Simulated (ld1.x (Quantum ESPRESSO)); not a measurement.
**A PAW potential for gold, from input to tests**

Aim: build the potential from the settings below, then test how well it stands in for the atom: other configurations, scattering, ghost states and the plane-wave cutoff that it needs.

Program: ld1.x (Quantum ESPRESSO) 7.5. Reference atom: LDA (PW92), scalar-relativistic, spherical and spin-unpolarised. All values are calculated.

## Step 1: The design

Typed settings, in words:

| Item | Value |
| --- | --- |
| element | gold (Au, Z = 79) |
| type | PAW |
| frozen core | [Kr] 4d10 4f14 |
| valence charge | 19 |
| reference configuration | 5s2 5p6 5d9 6s0 6p0 (charge +2) |
| partial waves | 5s (bound): rcut 1.20, rcutus 1.35 bohr; 6s (bound, empty): rcut 1.20, rcutus 1.35 bohr; 5p (bound): rcut 1.40, rcutus 1.65 bohr; 6p (bound, empty): rcut 1.40, rcutus 1.65 bohr; 5d (bound): rcut 1.55, rcutus 2.15 bohr; 5d channel at -1.6 Ry: rcut 1.55, rcutus 2.15 bohr |
| local potential | all-electron potential smoothed inside 1.05 bohr (lloc = -1) |
| core correction | a·sin(br)/r model core, default radius (core density twice the valence density) |
| augmentation charge | BG, radius 1.15 bohr |

The nodes and maxima of the atom's own shells, from an earlier all-electron run, set the scale for the radii.

All-electron outer shells of the reference configuration (LDA (PW92), scalar-relativistic, ld1.x):

```csv
shell,level (eV),outermost node (bohr),outermost maximum (bohr)
5s,-130.46,0.48,0.84
4f,-103.36,–,0.37
5p,-81.62,0.52,0.96
5d,-27.63,0.56,1.20
6s,-23.17,1.10,2.13
6p,-14.81,1.29,2.67
5f,-4.00,0.69,5.64
```

## Step 2: Generating the potential

Au.in reads:

```
 &input
   title='Au', zed=79., rel=1, dft='PW', iswitch=3,
   config='[Xe] 4f14 5d9 6s0 6p0',
   nld=3, rlderiv=2.35, eminld=-12.0, emaxld=5.0, deld=0.04
 /
 &inputp
   pseudotype=3, lpaw=.true., tm=.true., lloc=-1, rcloc=1.05,
   nlcc=.true.,
   which_augfun='BG', rmatch_augfun=1.15,
   file_pseudopw='Au.UPF', file_wfcaegen='ae.wfc', file_wfcncgen='nc.wfc', file_beta='beta', file_chi='chi', file_wfcusgen='us.wfc'
 /
6
5S  1  0   2.00   0.00  1.20  1.35  0.0
6S  2  0   0.00   0.00  1.20  1.35  0.0
5P  2  1   6.00   0.00  1.40  1.65  0.0
6P  3  1   0.00   0.00  1.40  1.65  0.0
5D  3  2   9.00   0.00  1.55  2.15  0.0
5D  3  2   0.00  -1.60  1.55  2.15  0.0
 &test
   configts(1)='5s2 5p6 5d9 6s0 6p0'
 /
```

The run is started by

```console
$ ld1.x < Au.in > Au.out
```

Output in Au.out (without the banner and most projector matrices):

```text
     Program LD1 v.7.5
     --------------------------- All-electron run ----------------------------

     Au
     scalar relativistic calculation

     atomic number is 79.00
     dft =PW   lsd =0 sic =0 latt =0  beta=0.20 tr2=1.0E-14
     Exchange-correlation= PW
                           (   1   4   0   0   0   0   0)
     mesh =1279 r(mesh) = 100.03820 a.u. xmin = -7.00 dx = 0.01250
     1 Ry =  13.60569312 eV, c = 137.03599908

     n l     nl                  e(Ry)          e(Ha)          e(eV)
     1 0     1S 1( 2.00)     -5934.6832     -2967.3416    -80745.4785
     2 0     2S 1( 2.00)     -1048.5180      -524.2590    -14265.8146
     2 1     2P 1( 6.00)      -906.9143      -453.4572    -12339.1977
     3 0     3S 1( 2.00)      -248.6758      -124.3379     -3383.4065
     3 1     3P 1( 6.00)      -207.6148      -103.8074     -2824.7438
     4 0     4S 1( 2.00)       -55.1804       -27.5902      -750.7678
     4 1     4P 1( 6.00)       -41.7139       -20.8569      -567.5462
     3 2     3D 1(10.00)      -163.7088       -81.8544     -2227.3711
     5 0     5S 1( 2.00)        -9.5888        -4.7944      -130.4627
     5 1     5P 1( 6.00)        -5.9987        -2.9993       -81.6163
     4 2     4D 1(10.00)       -25.5523       -12.7761      -347.6565
     4 3     4F 1(14.00)        -7.5971        -3.7985      -103.3638
     5 2     5D 1( 9.00)        -2.0307        -1.0153       -27.6289
     6 0     6S 1( 0.00)        -1.7027        -0.8514       -23.1667
     6 1     6P 1( 0.00)        -1.0888        -0.5444       -14.8137

     final scf error:  4.9E-15 reached in  26 iterations

     Etot =  -38000.427725 Ry,  -19000.213863 Ha, -517022.158170 eV

     Ekin =   42518.469061 Ry,   21259.234531 Ha,  578493.242107 eV
     Encl =  -94463.138155 Ry,  -47231.569077 Ha,-1285236.469167 eV
     Eh   =   14646.495709 Ry,    7323.247855 Ha,  199275.725946 eV
     Exc  =    -702.254341 Ry,    -351.127170 Ha,   -9554.657056 eV

     normalization and overlap integrals

     s(1S/1S) =  1.000000  <r> =   0.0169  <r2> =    0.0004  r(max) =   0.0104
     s(2S/2S) =  1.000000  <r> =   0.0712  <r2> =    0.0060  r(max) =   0.0604
     s(2P/2P) =  1.000000  <r> =   0.0643  <r2> =    0.0050  r(max) =   0.0501
     s(3S/3S) =  1.000000  <r> =   0.1840  <r2> =    0.0387  r(max) =   0.1704
     s(3P/3P) =  1.000000  <r> =   0.1852  <r2> =    0.0398  r(max) =   0.1683
     s(4S/4S) =  1.000000  <r> =   0.4073  <r2> =    0.1872  r(max) =   0.3841
     s(4P/4P) =  1.000000  <r> =   0.4339  <r2> =    0.2140  r(max) =   0.4038
     s(3D/3D) =  1.000000  <r> =   0.1677  <r2> =    0.0329  r(max) =   0.1378
     s(5S/5S) =  1.000000  <r> =   0.9247  <r2> =    0.9596  r(max) =   0.8441
     s(5P/5P) =  1.000000  <r> =   1.0676  <r2> =    1.2891  r(max) =   0.9565
     s(4D/4D) =  1.000000  <r> =   0.4586  <r2> =    0.2431  r(max) =   0.4088
     s(4F/4F) =  1.000000  <r> =   0.4986  <r2> =    0.3014  r(max) =   0.3746
     s(5D/5D) =  1.000000  <r> =   1.4980  <r2> =    2.6261  r(max) =   1.1979
     s(6S/6S) =  1.000000  <r> =   2.4108  <r2> =    6.5144  r(max) =   2.1288
     s(6P/6P) =  1.000000  <r> =   3.0483  <r2> =   10.4453  r(max) =   2.6659

     ------------------------ End of All-electron run ------------------------

     --------------------- Generating PAW atomic setup --------------------

      Generating local potential from pseudized AE potential:
      Matching radius rcloc =   1.0500

      Local pseudo, rcloc= 1.057 Estimated cut-off energy=    22.03 Ry

      Computing core charge for nlcc:

       r > 0.74 : true rho core
       r < 0.74 : rho core = a sin(br)/r    a=  54.32  b=   3.64

      Integrated core pseudo-charge :  14.50
      Wfc-us  5S rcutus= 1.357  Estimated cut-off energy=    29.47 Ry
      Wfc-us  6S rcutus= 1.357  Estimated cut-off energy=    57.70 Ry
      Wfc-us  5P rcutus= 1.658  Estimated cut-off energy=    31.21 Ry
      Wfc-us  6P rcutus= 1.658  Estimated cut-off energy=    57.61 Ry
      Wfc-us  5D rcutus= 2.129  Estimated cut-off energy=    26.21 Ry
      Wfc-us  5D rcutus= 2.129  Estimated cut-off energy=    30.08 Ry

     Required augmentation: BG   radius:    1.150000
     Message from routine us2paw:
     WARNING: using Bloechl style augmentation functions is not a good idea, as analytical overlap are not implemented in pwscf: use BESSEL or GAUSS instead.
     Message from routine us2paw:
     WARNING: using Bloechl style augmentation functions is not a good idea, as analytical overlap are not implemented in pwscf: use BESSEL or GAUSS instead.
     Message from routine us2paw:
     WARNING: using Bloechl style augmentation functions is not a good idea, as analytical overlap are not implemented in pwscf: use BESSEL or GAUSS instead.
     Message from routine us2paw:
     WARNING: using Bloechl style augmentation functions is not a good idea, as analytical overlap are not implemented in pwscf: use BESSEL or GAUSS instead.
     [... 1 repeated line left out ...]
     WARNING: using Bloechl style augmentation functions is not a good idea, as analytical overlap are not implemented in pwscf: use BESSEL or GAUSS instead.
     [... 1 repeated line left out ...]
     WARNING: using Bloechl style augmentation functions is not a good idea, as analytical overlap are not implemented in pwscf: use BESSEL or GAUSS instead.
     [... 1 repeated line left out ...]
     WARNING: using Bloechl style augmentation functions is not a good idea, as analytical overlap are not implemented in pwscf: use BESSEL or GAUSS instead.
     [... 1 repeated line left out ...]
     WARNING: using Bloechl style augmentation functions is not a good idea, as analytical overlap are not implemented in pwscf: use BESSEL or GAUSS instead.
     [... 1 repeated line left out ...]
     WARNING: using Bloechl style augmentation functions is not a good idea, as analytical overlap are not implemented in pwscf: use BESSEL or GAUSS instead.
     [... 1 repeated line left out ...]
     WARNING: using Bloechl style augmentation functions is not a good idea, as analytical overlap are not implemented in pwscf: use BESSEL or GAUSS instead.
     [... 1 repeated line left out ...]
     WARNING: using Bloechl style augmentation functions is not a good idea, as analytical overlap are not implemented in pwscf: use BESSEL or GAUSS instead.
     [... 1 repeated line left out ...]
     WARNING: using Bloechl style augmentation functions is not a good idea, as analytical overlap are not implemented in pwscf: use BESSEL or GAUSS instead.
     [... 1 repeated line left out ...]
     WARNING: using Bloechl style augmentation functions is not a good idea, as analytical overlap are not implemented in pwscf: use BESSEL or GAUSS instead.
     [... 1 repeated line left out ...]
     WARNING: using Bloechl style augmentation functions is not a good idea, as analytical overlap are not implemented in pwscf: use BESSEL or GAUSS instead.
     [... 1 repeated line left out ...]
     WARNING: using Bloechl style augmentation functions is not a good idea, as analytical overlap are not implemented in pwscf: use BESSEL or GAUSS instead.
     [... 1 repeated line left out ...]
     WARNING: using Bloechl style augmentation functions is not a good idea, as analytical overlap are not implemented in pwscf: use BESSEL or GAUSS instead.
     [... 1 repeated line left out ...]
     WARNING: using Bloechl style augmentation functions is not a good idea, as analytical overlap are not implemented in pwscf: use BESSEL or GAUSS instead.
     [... 1 repeated line left out ...]
     WARNING: using Bloechl style augmentation functions is not a good idea, as analytical overlap are not implemented in pwscf: use BESSEL or GAUSS instead.
     [... 1 repeated line left out ...]
     WARNING: using Bloechl style augmentation functions is not a good idea, as analytical overlap are not implemented in pwscf: use BESSEL or GAUSS instead.
     [... 1 repeated line left out ...]
     WARNING: using Bloechl style augmentation functions is not a good idea, as analytical overlap are not implemented in pwscf: use BESSEL or GAUSS instead.
     [... 1 repeated line left out ...]
     WARNING: using Bloechl style augmentation functions is not a good idea, as analytical overlap are not implemented in pwscf: use BESSEL or GAUSS instead.
     [... 1 repeated line left out ...]
     WARNING: using Bloechl style augmentation functions is not a good idea, as analytical overlap are not implemented in pwscf: use BESSEL or GAUSS instead.
     [... 1 repeated line left out ...]
     WARNING: using Bloechl style augmentation functions is not a good idea, as analytical overlap are not implemented in pwscf: use BESSEL or GAUSS instead.
     [... 1 repeated line left out ...]
     WARNING: using Bloechl style augmentation functions is not a good idea, as analytical overlap are not implemented in pwscf: use BESSEL or GAUSS instead.
     [... 1 repeated line left out ...]
     WARNING: using Bloechl style augmentation functions is not a good idea, as analytical overlap are not implemented in pwscf: use BESSEL or GAUSS instead.
     [... 1 repeated line left out ...]
     WARNING: using Bloechl style augmentation functions is not a good idea, as analytical overlap are not implemented in pwscf: use BESSEL or GAUSS instead.
     [... 1 repeated line left out ...]
     WARNING: using Bloechl style augmentation functions is not a good idea, as analytical overlap are not implemented in pwscf: use BESSEL or GAUSS instead.
     Gaussians generated with zeta:    23.924858

     Estimated PAW energy = -939.156881 Ryd

     The PAW screened D coefficients
    38.42219    15.83548     0.00000     0.00000     0.00000     0.00000
    15.83548     6.63987     0.00000     0.00000     0.00000     0.00000
     0.00000     0.00000     4.99548     5.18197     0.00000     0.00000
     0.00000     0.00000     5.18197     3.54275     0.00000     0.00000
     0.00000     0.00000     0.00000     0.00000    -0.29286    -0.11886
     0.00000     0.00000     0.00000     0.00000    -0.11886    -0.03868

     The PAW descreened D coefficients (US)
   -14.41904    -6.06773     0.00000     0.00000     0.00000     0.00000
    -6.06773    -2.78363     0.00000     0.00000     0.00000     0.00000
     0.00000     0.00000     5.83767    -6.65902     0.00000     0.00000
     0.00000     0.00000    -6.65902    -7.38577     0.00000     0.00000
     0.00000     0.00000     0.00000     0.00000    16.76806     9.84088
     0.00000     0.00000     0.00000     0.00000     9.84088     5.77549

     ------------------- End of pseudopotential generation -------------------

     [... the all-electron block is printed once more ...]


     Computing logarithmic derivative in   2.33806
     Computing logarithmic derivative in   2.33806
     Computing the partial wave expansion
     R is outside the sphere for l=    0 j= 0.00
     R is outside the sphere for l=    0 j= 0.00
     R is outside the sphere for l=    1 j= 0.00
     R is outside the sphere for l=    1 j= 0.00
     R is outside the sphere for l=    2 j= 0.00
     R is outside the sphere for l=    2 j= 0.00

     ---------------------- Testing the pseudopotential ----------------------

     Au
     scalar relativistic calculation

     atomic number is 79.00   valence charge is 19.00
     dft = SLA  PW   NOGX NOGC   lsd =0 sic =0 latt =0  beta=0.20 tr2=1.0E-14
     mesh =1279 r(mesh) = 100.03820 xmin = -7.00 dx = 0.01250

     n l     nl             e AE (Ry)        e PS (Ry)    De AE-PS (Ry)
     1 0     5S   1( 2.00)       -9.58883       -9.58883       -0.00001
     2 1     5P   1( 6.00)       -5.99869       -5.99869       -0.00000
     3 2     5D   1( 9.00)       -2.03069       -2.03069        0.00000
     2 0     6S   1( 0.00)       -1.70272       -1.70274        0.00002
     3 1     6P   1( 0.00)       -1.08879       -1.08878       -0.00001

     eps = 2.1E-15  iter =  8

     Etot =  -38000.427725 Ry,  -19000.213863 Ha, -517022.158170 eV
     Etotps =  -939.156872 Ry,    -469.578436 Ha,  -12777.880195 eV

     Ekin =     461.335239 Ry,     230.667619 Ha,    6276.785684 eV
     Encl =    -903.857423 Ry,    -451.928712 Ha,  -12297.606725 eV
     Ehrt =     205.619647 Ry,     102.809824 Ha,    2797.597822 eV
     Ecxc =    -702.254335 Ry,    -351.127167 Ha,   -9554.656976 eV
     (Ecc =     -40.852333 Ry,     -20.426167 Ha,    -555.824311 eV)

     ---------------------- End of pseudopotential test ----------------------
```

Run time: 2.4 s. Hardware: 1 thread, shared host. (Generation and the later configuration tests together.)

All-electron and pseudo partial waves u(r) = r·R(r), from the program's wave files:

| r (bohr) | 6s AE | 6s PS |
| --- | --- | --- |
| 0.108 | -0.1263 | -0.2189 |
| 0.215 | 0.0362 | -0.4086 |
| 0.322 | 0.2421 | -0.5490 |
| 0.430 | 0.0836 | -0.6268 |
| 0.538 | -0.1696 | -0.6366 |
| 0.645 | -0.3344 | -0.5849 |
| 0.752 | -0.3751 | -0.4844 |
| 0.860 | -0.3144 | -0.3489 |
| 0.968 | -0.1904 | -0.1947 |
| 1.075 | -0.0388 | -0.0360 |
| 1.182 | 0.1179 | 0.1196 |
| 1.290 | 0.2663 | 0.2664 |
| 1.398 | 0.3968 | 0.3968 |
| 1.505 | 0.5051 | 0.5051 |
| 1.612 | 0.5918 | 0.5918 |
| 1.720 | 0.6583 | 0.6583 |
| 1.828 | 0.7056 | 0.7056 |
| 1.935 | 0.7356 | 0.7356 |
| 2.042 | 0.7513 | 0.7513 |
| 2.150 | 0.7549 | 0.7549 |
| 2.258 | 0.7482 | 0.7482 |
| 2.365 | 0.7335 | 0.7335 |
| 2.472 | 0.7124 | 0.7124 |
| 2.580 | 0.6860 | 0.6860 |
| 2.688 | 0.6560 | 0.6560 |
| 2.795 | 0.6238 | 0.6238 |

(Part 1 of 2 ends here.)
